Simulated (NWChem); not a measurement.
bromotrifluoromethane (CBrF3); SMILES FC(F)(F)Br

```xyz
5

F      0.8873     0.8873    -1.2753
C      0.0000     0.0000    -0.8219
F      0.3248    -1.2121    -1.2753
F     -1.2121     0.3248    -1.2753
Br     0.0000     0.0000     1.1365
```
Atoms are numbered in this order, from 1.

Computed with NWChem. Pople sets run with spherical d functions. STO-3G and 3-21G are far too small for this property and stand as cheap habits. Geometry: optimised at PBE-D3(BJ)/def2-SVP. Vertical excitations in the gas phase; the lowest state need not have the same character in each row.

| level | basis functions | lowest excitation, singlet (eV) | oscillator strength of that lowest state | lowest state with f > 0.02, singlet (eV) | oscillator strength of that bright state | orbital gap (eV) | relative time |
|---|---|---|---|---|---|---|---|
| Hartree-Fock/3-21G, CIS | 58 | 7.16 | 0.002 | 11.57 | 1.178 | 15.51 | 1 |
| Hartree-Fock/6-31G*, CIS | 88 | 6.96 | 0.003 | 11.00 | 0.735 | 15.22 | 7 |
| Hartree-Fock/def2-SVP, CIS | 88 | 7.16 | 0.002 | 11.34 | 0.620 | 15.71 | 5 |
| Hartree-Fock/def2-SVPD, CIS | 130 | 6.80 | 0.001 | 9.74 | 0.163 | 14.20 | 10 |
| Hartree-Fock/aug-cc-pVDZ, CIS | 128 | 6.84 | 0.001 | 9.51 | 0.141 | 14.05 | 70 |

Relative times are rough (shared machine, one core).
